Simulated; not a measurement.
# SmW2: one candidate of a structure search, part 2 of 2

The task: take a trial cell of SmW2 to zero force and stress.

DFT PBE, scalar-relativistic, plane waves, PAW; 4f electrons in the core of a trivalent norm-conserving potential. The steps go on from the part before.

### Step 4. Relaxation on the finer mesh

The end of the coarse run is made exact in the group found at a tolerance of 0.06 Å and reduced to its primitive cell.

input.yaml reads:

```yaml
crystal:
  lattice:
    - [-1.6523604184, 1.6523604184, 5.6123699557]
    - [1.6523604184, -1.6523604184, 5.6123699557]
    - [1.6523604184, 1.6523604184, -5.6123699557]
  atoms:
    - { symbol: Sm, position: [0.0, 0.0, 0.0] }
    - { symbol: W, position: [0.3065806859, 0.3065806859, 0.0] }
    - { symbol: W, position: [0.6934193141, 0.6934193141, 0.0] }
basis:
  ecutwfc: 690
kpoints:
  mp_grid: { grid: [20, 20, 20] }
hamiltonian:
  xc: pbe
  pseudopotentials:
    kind: paw
    paw: { Sm: "pseudopotentials/pbe/nc/lanthanide_3plus/Sm.nc.paw" }
scf:
  occupations: { method: gaussian, width: 0.1 }
output:
  forces: true
  stress: true
  eigenvalues: true
  write_density: true
  write_potential: true
  elf: true
  volumetric_format: npy
relax:
  adjacent_minimum: "off"
  f_tol: 0.01
  max_steps: 80
  cell: { stress_tol: 0.05 }
```

On the command line:

```
$ dft run input.yaml --threads 1 --pin off --max-ram 2560MiB --backend cpu --events-out ev --progress --plain --runs-dir out
```

Log:

```text
Warning: RAYON_NUM_THREADS=1 ignored (pool sized by the plan → 1); use --threads N
basis.fft_grid_basis auto: the FFT boxes are laid along the combinations [[1, -1, 0], [0, 1, 0], [1, 0, 1]] of the cell's own vectors, 4.674, 6.079 and 3.305 Å long. The dense box has 45×54×30 points. Along the cell's own vectors, as sized, it would have 54×54×54, 2.16 times as many. Of the 16 symmetry operations that the crystal satisfies within crystal.symmetry.tolerance (time reversal apart; of a slab, those that keep its plane) the dense box along the cell's own vectors carries 16, and the one as laid loses 14 of those. basis.fft_grid_basis: typed keeps the cell's own vectors: state it where this run's energies or levels are differenced outside the engine with another run's, or held beside a run that keeps those vectors. Those combinations have planes normal to reciprocal vector 3, as the cell's own vectors have. Each planar average written beside output.write_density, output.write_potential has a row for each plane of the box: 30. The volumetric files lie along those combinations, not along the cell's own vectors: a cube or XSF file states them, and fields.json those of NumPy files.
Sm: read from a norm-conserving record beside PAW files; such a site has no one-centre terms, and under a hybrid no exact exchange with its core (scaled_semilocal), whatever hamiltonian.pseudopotentials.frozen_core_exchange says
Engine: dft, x86_64-unknown-linux-gnu
Pseudopotentials: kind: paw
Pseudopotential: Sm, nc, valence charge 11, recommended cutoff 680.284656 eV (normal), <dir>
Pseudopotential: W, paw, valence charge 14, recommended cutoff 420 eV (normal), W.paw
Functional definition: PBE
  parameter kappa = 0.804
  parameter beta = 0.06672455060314922
  exchange = pbe_x(kappa = kappa, mu = beta*pi^2/3)
  correlation = pbe_c(beta = beta)
Crystal: 3 atoms, lattice volume = 61.294 Å³
Basis set: ecut = 690 eV, 2505 PW (Γ), FFT grids on a1−a2, a2, a1+a3, exchange–correlation on 90×108×60 points (8 copies of the dense FFT grid, shifted against one another)
Bands: 24, of which v1, the nominal top of the filled ones, is band 20 counted from 1 (19 counted from 0)
Symmetry: 16 space group operations
Space group: I4/mmm (ITA 139), of the structure as read, at distance tolerance 3.9e-5 Å
k-points: 641 of 8000
Non-local potential: Sm, projectors of the file, l = 0: 2, l = 1: 2, l = 2: 2, l = 3: 1
Non-local potential: W, projectors of the file, l = 0: 3, l = 1: 2, l = 2: 2, l = 3: 1
PAW form: soft (Blöchl's): semilocal exchange-correlation on the pseudo side does not see the compensation charge
PAW one-centre angular grid: W, 590 points (default); XC on 64 Gauss nodes
Initial density: superposition of atomic densities (chi_scale 0.1, normalization cell, long waves kept (reshape's long-wave potential 0.00 eV rms))
Initial wavefunctions: pseudopotential atomic-orbital guess
Functional: x = pbe(κ = 0.804, μ = 0.2195149727645171), c = pbe(β = 0.06672455060314922)
SCF iter   1: F=—  HF=-21864.391809 eV  |F-HF|=—  |Δ(HF+E_count)|=         —  Δρ=1.31e-1  dr2=4.67e1  ethr=3.10e-3  ⟨swp⟩=6.0  Hψ=69838  notcnv=0
preconditioner: auto → Kerker (q_TF=auto, 2.530 Å⁻¹)  [metal: Δε(μ)=0.004 eV  Ē_g=3.980 eV  σ=0.100 eV  W_gap=0.02  n_scr=12 (ndim 8)  ℏωp=18.4 eV  f_vac=0.000  D(μ)=3.61/eV (n_scr^D=32)]
SCF iter   2: F=—  HF=-21858.762424 eV  |F-HF|=—  |Δ(HF+E_count)|=    5.63e0  Δρ=3.39e-2  dr2=2.25e0  ethr=3.10e-3  ⟨swp⟩=3.1  Hψ=36103  notcnv=0  defer=117
SCF iter   3: F=—  HF=-21858.541865 eV  |F-HF|=—  |Δ(HF+E_count)|=   2.21e-1  Δρ=1.20e-2  dr2=6.04e-2  ethr=3.10e-3  ⟨swp⟩=3.1  Hψ=26011  notcnv=0  defer=30
SCF iter   4: F=—  HF=-21858.548094 eV  |F-HF|=—  |Δ(HF+E_count)|=   6.23e-3  Δρ=2.15e-3  dr2=3.07e-3  ethr=1.55e-4  ⟨swp⟩=2.4  Hψ=29007  notcnv=0  defer=28
SCF iter   5: F=—  HF=-21858.547585 eV  |F-HF|=—  |Δ(HF+E_count)|=   5.09e-4  Δρ=8.45e-4  dr2=5.77e-4  ethr=7.87e-6  ⟨swp⟩=2.3  Hψ=20414  notcnv=0  defer=29
SCF iter   6: F=—  HF=-21858.547457 eV  |F-HF|=—  |Δ(HF+E_count)|=   1.28e-4  Δρ=1.57e-4  dr2=2.27e-5  ethr=1.48e-6  ⟨swp⟩=2.2  Hψ=20774  notcnv=0  defer=29
SCF iter   7: F=—  HF=-21858.547420 eV  |F-HF|=—  |Δ(HF+E_count)|=   3.73e-5  Δρ=2.47e-5  dr2=4.19e-7  ethr=5.82e-8  ⟨swp⟩=2.2  Hψ=22109  notcnv=0  defer=28
SCF iter   8: F=-21858.547419 eV  HF=-21858.547419 eV  |F-HF|=1.35e-9  |Δ(HF+E_count)|=   4.02e-8  Δρ=3.82e-6  dr2=6.49e-9  ethr=2.56e-10  ⟨swp⟩=12.5  Hψ=129085  notcnv=0
SCF 1 converged in 8 iterations: F = -21858.547419 eV  dr2 = 6.49e-9
relax step   1: F+E_penalty+E_count = -21858.54741948 eV  Δ(F+E_penalty+E_count) = +0.000e0 eV  max|allowed force component| = 7.669e-2 eV/Å  Δτ_max = 0.0000 Å  P = +0.294 GPa  Ω = 61.294 Å³  (8 SCF iters, dr2 threshold 1.00e-7 eV, accepted)
Crystal: 3 atoms, lattice volume = 61.456 Å³
Initial density: handed on by an earlier stage of this run
Initial wavefunctions: those handed on with the density
iter 1 solved again at ethr=2.13e-6 eV; its pass at ethr=3.10e-3 eV (dr2=8.29e-4 eV) is discarded
SCF iter   1: F=—  HF=-21858.546313 eV  |F-HF|=—  |Δ(HF+E_count)|=         —  Δρ=1.01e-3  dr2=7.21e-4  ethr=2.13e-6  ⟨swp⟩=3.0  Hψ=90260  notcnv=0
preconditioner: auto → Kerker (q_TF=auto, 2.529 Å⁻¹)  [metal: Δε(μ)=0.001 eV  Ē_g=8.996 eV  σ=0.100 eV  W_gap=0.01  n_scr=12 (ndim 8)  ℏωp=21.7 eV  f_vac=0.000  D(μ)=3.21/eV (n_scr^D=32)]
SCF iter   2: F=—  HF=-21858.546237 eV  |F-HF|=—  |Δ(HF+E_count)|=   7.57e-5  Δρ=5.71e-4  dr2=1.94e-4  ethr=1.85e-6  ⟨swp⟩=1.3  Hψ=15827  notcnv=0
SCF iter   3: F=—  HF=-21858.546172 eV  |F-HF|=—  |Δ(HF+E_count)|=   6.46e-5  Δρ=7.81e-5  dr2=4.86e-6  ethr=4.96e-7  ⟨swp⟩=1.9  Hψ=17574  notcnv=0
iter 4 did not close the SCF: its close was put off for the readings that it lacked (scf_convergence_deferred on its scf_iter line)
SCF iter   4: F=-21858.546172 eV  HF=-21858.546172 eV  |F-HF|=2.12e-8  |Δ(HF+E_count)|=   7.96e-7  Δρ=1.65e-5  dr2=1.23e-7  ethr=1.25e-8  ⟨swp⟩=2.1  Hψ=21794  notcnv=0
iter 5 did not close the SCF: its close was put off for the readings that it lacked (scf_convergence_deferred on its scf_iter line)
SCF iter   5: F=-21858.546172 eV  HF=-21858.546172 eV  |F-HF|=5.64e-10  |Δ(HF+E_count)|=   1.02e-8  Δρ=2.76e-6  dr2=3.11e-9  ethr=3.16e-10  ⟨swp⟩=2.3  Hψ=25468  notcnv=0
SCF iter   6: F=-21858.546172 eV  HF=-21858.546172 eV  |F-HF|=4.37e-11  |Δ(HF+E_count)|=  4.37e-11  Δρ=5.18e-7  dr2=1.73e-10  ethr=7.98e-12  ⟨swp⟩=6.7  Hψ=103599  notcnv=0
SCF 2 converged in 6 iterations: F = -21858.546172 eV  dr2 = 1.73e-10
relax step   2: F+E_penalty+E_count = -21858.54617166 eV  Δ(F+E_penalty+E_count) = +1.248e-3 eV  max|allowed force component| = 1.787e-1 eV/Å  Δτ_max = 0.0085 Å  P = -0.630 GPa  Ω = 61.456 Å³  energy of the carried Pulay correction = -1.708e-6 eV  (6 SCF iters, dr2 threshold 3.00e-7 eV, rejected (line search))
Crystal: 3 atoms, lattice volume = 61.350 Å³
iter 1 solved again at ethr=1.07e-6 eV; its pass at ethr=3.10e-3 eV (dr2=4.16e-4 eV) is discarded
SCF iter   1: F=—  HF=-21858.547787 eV  |F-HF|=—  |Δ(HF+E_count)|=         —  Δρ=7.18e-4  dr2=3.76e-4  ethr=1.07e-6  ⟨swp⟩=3.0  Hψ=89827  notcnv=0
preconditioner: auto → Kerker (q_TF=auto, 2.530 Å⁻¹)  [metal: Δε(μ)=0.001 eV  Ē_g=9.003 eV  σ=0.100 eV  W_gap=0.01  n_scr=12 (ndim 8)  ℏωp=21.7 eV  f_vac=0.000  D(μ)=3.21/eV (n_scr^D=32)]
SCF iter   2: F=—  HF=-21858.547749 eV  |F-HF|=—  |Δ(HF+E_count)|=   3.82e-5  Δρ=4.04e-4  dr2=1.01e-4  ethr=9.64e-7  ⟨swp⟩=1.4  Hψ=15887  notcnv=0
SCF iter   3: F=—  HF=-21858.547734 eV  |F-HF|=—  |Δ(HF+E_count)|=   1.46e-5  Δρ=5.57e-5  dr2=2.50e-6  ethr=2.59e-7  ⟨swp⟩=1.9  Hψ=17544  notcnv=0
SCF iter   4: F=—  HF=-21858.547698 eV  |F-HF|=—  |Δ(HF+E_count)|=   3.58e-5  Δρ=1.17e-5  dr2=6.13e-8  ethr=6.41e-9  ⟨swp⟩=2.1  Hψ=21811  notcnv=0
SCF iter   5: F=—  HF=-21858.547698 eV  |F-HF|=—  |Δ(HF+E_count)|=   4.91e-9  Δρ=1.94e-6  dr2=1.53e-9  ethr=1.57e-10  ⟨swp⟩=2.3  Hψ=25542  notcnv=0
SCF iter   6: F=—  HF=-21858.547698 eV  |F-HF|=—  |Δ(HF+E_count)|=  3.27e-11  Δρ=3.66e-7  dr2=8.55e-11  ethr=3.93e-12  ⟨swp⟩=2.4  Hψ=26223  notcnv=0
SCF iter   7: F=-21858.547698 eV  HF=-21858.547698 eV  |F-HF|=1.46e-11  |Δ(HF+E_count)|=  7.28e-12  Δρ=8.32e-8  dr2=5.09e-12  ethr=1.00e-12  ⟨swp⟩=6.8  Hψ=81243  notcnv=0
SCF 3 converged in 7 iterations: F = -21858.547698 eV  dr2 = 5.09e-12
relax step   3: F+E_penalty+E_count = -21858.54769822 eV  Δ(F+E_penalty+E_count) = -2.787e-4 eV  max|allowed force component| = 1.430e-4 eV/Å  Δτ_max = 0.0025 Å  P = -0.004 GPa  Ω = 61.350 Å³  energy of the carried Pulay correction = -5.949e-7 eV  (7 SCF iters, accepted)
Initial wavefunctions: pseudopotential atomic-orbital guess (no wavefunctions were taken with the density)
iter 1 solved again at ethr=8.39e-9 eV; its pass at ethr=3.10e-3 eV (dr2=3.27e-6 eV) is discarded
SCF iter   1: F=—  HF=-21858.547698 eV  |F-HF|=—  |Δ(HF+E_count)|=         —  Δρ=7.49e-6  dr2=4.50e-10  ethr=8.39e-9  ⟨swp⟩=4.2  Hψ=125832  notcnv=0
preconditioner: auto → Kerker (q_TF=auto, 2.530 Å⁻¹)  [metal: Δε(μ)=0.002 eV  Ē_g=9.006 eV  σ=0.100 eV  W_gap=0.01  n_scr=12 (ndim 8)  ℏωp=21.7 eV  f_vac=0.000  D(μ)=3.22/eV (n_scr^D=32)]
SCF iter   2: F=—  HF=-21858.547699 eV  |F-HF|=—  |Δ(HF+E_count)|=   4.76e-7  Δρ=3.78e-6  dr2=1.14e-10  ethr=1.15e-12  ⟨swp⟩=3.6  Hψ=35724  notcnv=0
iter 3 did not close the SCF: its close was put off for the readings that it lacked (scf_convergence_deferred on its scf_iter line)
SCF iter   3: F=-21858.547699 eV  HF=-21858.547699 eV  |F-HF|=4.73e-11  |Δ(HF+E_count)|=   4.05e-8  Δρ=1.11e-7  dr2=1.54e-12  ethr=1.00e-12  ⟨swp⟩=1.3  Hψ=15595  notcnv=0
iter 4 did not close the SCF: its close was put off for the readings that it lacked (scf_convergence_deferred on its scf_iter line)
SCF iter   4: F=-21858.547699 eV  HF=-21858.547699 eV  |F-HF|=3.64e-12  |Δ(HF+E_count)|=  3.27e-11  Δρ=2.38e-8  dr2=3.36e-13  ethr=1.00e-12  ⟨swp⟩=1.2  Hψ=15537  notcnv=0
iter 5 did not close the SCF: its close was put off for the readings that it lacked (scf_convergence_deferred on its scf_iter line)
SCF iter   5: F=-21858.547699 eV  HF=-21858.547699 eV  |F-HF|=1.82e-11  |Δ(HF+E_count)|=  3.64e-12  Δρ=5.91e-9  dr2=7.53e-15  ethr=1.00e-12  ⟨swp⟩=1.1  Hψ=15464  notcnv=0
iter 6 did not close the SCF: its close was put off for the readings that it lacked (scf_convergence_deferred on its scf_iter line)
SCF iter   6: F=-21858.547699 eV  HF=-21858.547699 eV  |F-HF|=7.28e-12  |Δ(HF+E_count)|=  1.46e-11  Δρ=2.70e-9  dr2=2.33e-15  ethr=1.00e-12  ⟨swp⟩=1.2  Hψ=15506  notcnv=0
SCF iter   7: F=-21858.547699 eV  HF=-21858.547699 eV  |F-HF|=3.64e-12  |Δ(HF+E_count)|=  1.09e-11  Δρ=5.06e-10  dr2=1.59e-16  ethr=1.00e-12  ⟨swp⟩=3.2  Hψ=48888  notcnv=0
SCF 4 converged in 7 iterations: F = -21858.547699 eV  dr2 = 1.59e-16
relax step   4: F+E_penalty+E_count = -21858.54769885 eV  Δ(F+E_penalty+E_count) = -6.297e-7 eV  max|allowed force component| = 1.428e-4 eV/Å  Δτ_max = 0.0000 Å  P = -0.004 GPa  Ω = 61.350 Å³  stress off target by 4.37e-3 GPa  SCF on the basis re-selected at this cell (its energy is not comparable with the rows above)  (7 SCF iters)
basis re-selected at this cell: Δ(F+E_penalty+E_count) = -6.297e-7 eV, ΔP = +0.000 GPa vs the last step (what re-selecting the basis moved, of the pressure what is left beyond the Pulay correction that the steps carried, after the strain that the cell walked since its last selection, with what the two solves' SCF thresholds leave and, on support functions, any second-order correction that the steps lacked; it is no measure of the basis error at this ecutwfc). This SCF's stress stands 4.37e-3 GPa from its target on what of the cell is left free (relax.cell.stress_tol is 5.00e-2 GPa) and its largest allowed force component is 1.43e-4 eV/Å (relax.f_tol is 1.00e-2 eV/Å): within both
SCF converged after 7 iterations
Free energy (F): -21858.547699 eV
Harris-Foulkes:  -21858.547699 eV  (|F-HF|=3.64e-12)
Internal energy: -21858.531607 eV  (E = F + TS)
E sigma→0 (E₀):  -21858.539653 eV
Entropy (-TS):   -0.016091 eV (-5.364 meV/atom)
Fermi energy:    17.175658 eV
--- Per-component energies (eV) ---
  E_band       = -310.061131
  E_kinetic    = 1159.543517
  E_local      = -2159.159478  (includes V_loc(G=0)·N_el)
  E_nonlocal   = 38.043851
  E_hartree    = 782.599677
  E_xc         = -804.649373
  E_vxc        = -663.438294  (∫ρ·V_xc dr)
  E_paw        = -17125.398082  (= ΣΔE_a)
  E_vpaw       = -250.250066  (= ΣTr[D̂ρ^β])
  E_aug_tail   = -0.000016  (compensation charges beyond the density's cutoff)
  E_ewald      = -3749.511705
  E_smearing   = -0.016091  (= −TS)
  E_closure    = -0.000000  (closes the sum)
  Σ components = -21858.547699   (vs F -21858.547699, Δ=0.00e0)
--- Forces (eV/Å), atoms counted from 1 ---
  atom   1  Sm    -0.00000000     0.00000000    -0.00000000
  atom   2  W      0.00000000     0.00000000    -0.00014275
  atom   3  W      0.00000000     0.00000000     0.00014275
  max |Σ_I F_I| component: 2.71e-20 eV/Å
--- Stress (GPa, compression-positive) ---
       -0.004366      -0.000000      -0.000000
       -0.000000      -0.004366      -0.000000
       -0.000000       0.000000      -0.001920
  P = ⅓ Tr σ = -0.0036 GPa (-0.036 kbar)
--- Band table (eV; the first three rows and the last of 641) ---
  k-point 0: bands = ["-56.3529", "-56.1865", "-23.0818", "-20.8198", "-20.8198", "-20.7157", "-20.4068", "-20.1167", "-20.1167", "-2.6228", "-2.0990", "-2.0990", "9.8383", "13.0375", "14.2985", "14.4536", "16.0930", "16.4902", "17.1045", "17.1045", "18.5592", "18.6382", "18.6382", "19.8002"]
  k-point 1: bands = ["-56.3506", "-56.1883", "-23.0768", "-20.8261", "-20.8189", "-20.7235", "-20.3936", "-20.1286", "-20.1167", "-2.6158", "-2.1296", "-2.1250", "9.9504", "13.1011", "14.3135", "14.5328", "16.1158", "16.3673", "17.0618", "17.1246", "18.3329", "18.5278", "18.6815", "19.8718"]
  k-point 2: bands = ["-56.3441", "-56.1935", "-23.0624", "-20.8444", "-20.8137", "-20.7459", "-20.3578", "-20.1629", "-20.1167", "-2.5957", "-2.2157", "-2.1996", "10.2760", "13.2893", "14.3608", "14.7300", "16.0766", "16.1703", "16.9343", "16.9576", "18.0657", "18.4183", "18.8471", "20.0549"]
  k-point 640: bands = ["-56.3528", "-56.1865", "-23.0863", "-20.8201", "-20.8201", "-20.7222", "-20.3918", "-20.1163", "-20.1163", "-2.6715", "-2.0973", "-2.0973", "10.8788", "12.8480", "13.1226", "13.5961", "16.5352", "17.2544", "17.2544", "17.4424", "17.6997", "17.6997", "18.2078", "18.7014"]
--- Relaxed structure (3 steps of the walk, 2 accepted, 1 SCFs on fresh bases) ---
  F+E_penalty+E_count = -21858.54769885 eV   max|allowed force component| = 1.428e-4 eV/Å   (the final SCF, on the basis selected at the relaxed cell)
  cell:  # Å, volume = 61.3503 Å³
    - [-1.652278895612921, 1.652278895612921, 5.618104401512143]
    - [1.652278895612921, -1.652278895612921, 5.618104401512143]
    - [1.652278895612921, 1.652278895612921, -5.618104401512143]
  atoms:
    - { symbol: Sm, position: [-1.2878720647942721e-20, -1.2878720647942721e-20, 8.34712989736439e-37] }
    - { symbol: W, position: [0.30680320299061936, 0.30680320299061936, 5.4945909976508265e-37] }
    - { symbol: W, position: [0.6931967970093807, 0.6931967970093807, -8.792388298151231e-38] }
```

It took 17 min on 1 thread of Intel Xeon at 2.50GHz (Skylake/Cascade Lake), shared host; peak memory 1.6 GiB.

Step by step:

```csv
step,energy from step 1 (eV/cell),largest force component (eV/Å),pressure (GPa),volume (Å³)
1,0.0000,0.0767,0.29,61.29
2,0.0012,0.1787,-0.63,61.46
3,-0.0003,0.0001,0.00,61.35
4,-0.0003,0.0001,0.00,61.35
```

Step 1 is the start. Step 4 repeats the geometry before it on a plane-wave basis chosen anew for that cell, so its energy need not be comparable with the rows above. Step 2 was tried and not accepted.

Lengths and angles in the start's conventional setting:

|  | before | after | change |
| --- | --- | --- | --- |
| a (Å) | 3.305 | 3.305 | 0.0 % |
| b (Å) | 3.305 | 3.305 | 0.0 % |
| c (Å) | 11.225 | 11.236 | +0.1 % |
| volume (Å³/atom) | 20.43 | 20.45 | +0.1 % |
| shortest distance (Å) | 2.660 | 2.663 | +0.1 % |
| space group (0.01 Å) | I4/mmm | I4/mmm | same |

Forces and stress were held to the start's 16 operations: a distortion of lower symmetry was not tested.

Axes a, b and c in the maps are those of this run's conventional cell (a, b, c = 3.305, 3.305, 11.236 Å).

Density in a lattice plane of the grid's cell (edges 3.30 and 11.24 Å, at 0.000 of the third edge), which holds Sm and W.

Ten even steps from ' ' (0.12 e/Å³) to '@' (5.14 e/Å³):
```
==--..      ..--
                
                
                
**==          ==
##@@::      ::@@
%%**..      ..**
                
                
                
                
                
%%**..      ..**
##@@::      ::@@
**==          ==
                
                
                
==--..      ..--
  --::      ::--
```
Columns run along the first of these edges and rows up along the second, over one cell in 8 and 20 even steps from the bottom left corner. Atoms in the plane (fractional): Sm at (0.00, 0.00), W at (0.00, 0.31), W at (0.00, 0.69).

ELF in the same plane.

Ten even steps from '0' (0.03) to '9' (0.86):
```
99711169
32135312
22455542
12554552
76245426
06414146
68325238
22345432
55321235
76310136
55321235
22345432
68325238
06414146
76245426
12554552
22455542
32135312
99611179
06910196
```
Columns run along the first of these edges and rows up along the second, over one cell in 8 and 20 even steps from the bottom left corner. Atoms in the plane (fractional): Sm at (0.00, 0.00), W at (0.00, 0.31), W at (0.00, 0.69).

Both are smooth fields of the valence electrons: close to the nuclei they are not physical.

Outside the cores ELF peaks at 0.68 between the atoms, 2.2 Å from W.

### Step 5. Outcome

This closing draws on all 2 parts. Changes of volume or cell count from the first structure of part 1.

```
                              quantity                                                                       value
symmetry at the end (tolerance 0.05 Å)                                                space group I4/mmm (No. 139)
                     conventional cell  a = 3.305 Å, b = 3.305 Å, c = 11.236 Å, α = 90.00°, β = 90.00°, γ = 90.00°
                                volume                                                               20.45 Å³/atom
              energy over the elements                                                               +0.45 eV/atom
                       gap on the mesh                                                                none (metal)
```

What this shows: The space group I4/mmm (No. 139) is kept, and the volume per atom grows by 4.8 % from the first guess. The formation energy is positive, so the separate elements lie lower. No finished test with a distortion of lower symmetry is shown, so the end may be a saddle point. Spin-orbit coupling is left out for Sm, W. The lanthanide's 4f electrons sit in the core of its potential, so it is trivalent by construction and shows no f bands or moments.

